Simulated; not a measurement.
A first try at a rigid scan of one bond length of BClH₂Se, SMILES ClB[SeH], using the program's Python interface.

The cells in order, each with its output:

```python
import dft as az
import numpy as np
```

```python
bclh2se = (
    az.Crystal.molecule()
    .atom("Cl", [-2.0099, -0.1438, 0.3269])
    .atom("B", [-0.3428, -0.45, -0.2501])
    .atom("Se", [0.9086, 1.0728, -0.5812])
    .atom("H", [0.089, -1.5513, -0.4158])
    .atom("H", [1.405, 0.9987, 0.8788])
)
```

```python
symbols = [site.symbol for site in bclh2se.cartesian_sites]
start = np.array([site.position_ang for site in bclh2se.cartesian_sites])
axis = (start[4] - start[2]) / np.linalg.norm(start[4] - start[2])
moving = [4]
lengths, energies = [1.31, 1.42, 1.54, 1.7, 1.93, 2.32, 2.78, 3.4], []
for length in lengths:
    xyz = start.copy()
    xyz[moving] += (length - np.linalg.norm(start[4] - start[2])) * axis
    point = az.Crystal.molecule()
    for symbol, place in zip(symbols, xyz):
        point = point.atom(symbol, place.tolist())
    model = point
    model = model.basis(gaussian="def2-SVP")
    model = model.functional("r2scan")
    data = model.run().report
    energies.append(data["free_energy_ev"])
    print(f"r = {length:6.3f} A  E = {energies[-1]:.5f} eV  <S^2> = {abs(data['mean_field']['state']['spin_squared']):.3f}")
```

    Traceback (most recent call last):
      File "<cell 3>", line 13, in <module>
        model = model.basis(gaussian="def2-SVP")
                ^^^^^^^^^^^
    AttributeError: 'Crystal' object has no attribute 'basis'

Why does it end like this?

The fault: settings are called on the crystal, without .calculation(). Mended:

```diff
--- before
+++ after
@@
         point = point.atom(symbol, place.tolist())
-    model = point
+    model = point.calculation()
     model = model.basis(gaussian="def2-SVP")
```

Notebook, run cell by cell (the value of a cell's last expression is shown):

(earlier cells as before)

```python
symbols = [site.symbol for site in bclh2se.cartesian_sites]
start = np.array([site.position_ang for site in bclh2se.cartesian_sites])
axis = (start[4] - start[2]) / np.linalg.norm(start[4] - start[2])
moving = [4]
lengths, energies = [1.31, 1.42, 1.54, 1.7, 1.93, 2.32, 2.78, 3.4], []
for length in lengths:
    xyz = start.copy()
    xyz[moving] += (length - np.linalg.norm(start[4] - start[2])) * axis
    point = az.Crystal.molecule()
    for symbol, place in zip(symbols, xyz):
        point = point.atom(symbol, place.tolist())
    model = point.calculation()
    model = model.basis(gaussian="def2-SVP")
    model = model.functional("r2scan")
    data = model.run().report
    energies.append(data["free_energy_ev"])
    print(f"r = {length:6.3f} A  E = {energies[-1]:.5f} eV  <S^2> = {abs(data['mean_field']['state']['spin_squared']):.3f}")
```

    r =  1.310 A  E = -78567.80805 eV  <S^2> = 0.000
    r =  1.420 A  E = -78568.15001 eV  <S^2> = 0.000
    r =  1.540 A  E = -78568.13770 eV  <S^2> = 0.000
    r =  1.700 A  E = -78567.78874 eV  <S^2> = 0.000
    r =  1.930 A  E = -78567.02834 eV  <S^2> = 0.000
    r =  2.320 A  E = -78565.72231 eV  <S^2> = 0.000
    r =  2.780 A  E = -78564.55693 eV  <S^2> = 0.000
    r =  3.400 A  E = -78563.67314 eV  <S^2> = 0.000

```python
print("energy above the lowest point (eV):", [round(e - min(energies), 3) for e in energies])
```

    energy above the lowest point (eV): [0.342, 0.0, 0.012, 0.361, 1.122, 2.428, 3.593, 4.477]

Reading the output:
- Total energies depend on the basis set; only differences at equal settings carry meaning.
- The rest of the molecule is held rigid at a force-field or estimated start geometry, and the basis set is modest; single-reference methods fail as a bond breaks.
- The orbitals are restricted, so S² is zero by construction.
- Toward dissociation an unrestricted state can lie under the restricted one, by tenths of an eV for polar bonds under a functional and by 1 to 2 eV or more for others.
- Hardware and time: 34 s on 1 thread of Arm Neoverse V2 (shared host), peak memory 0.22 GiB.
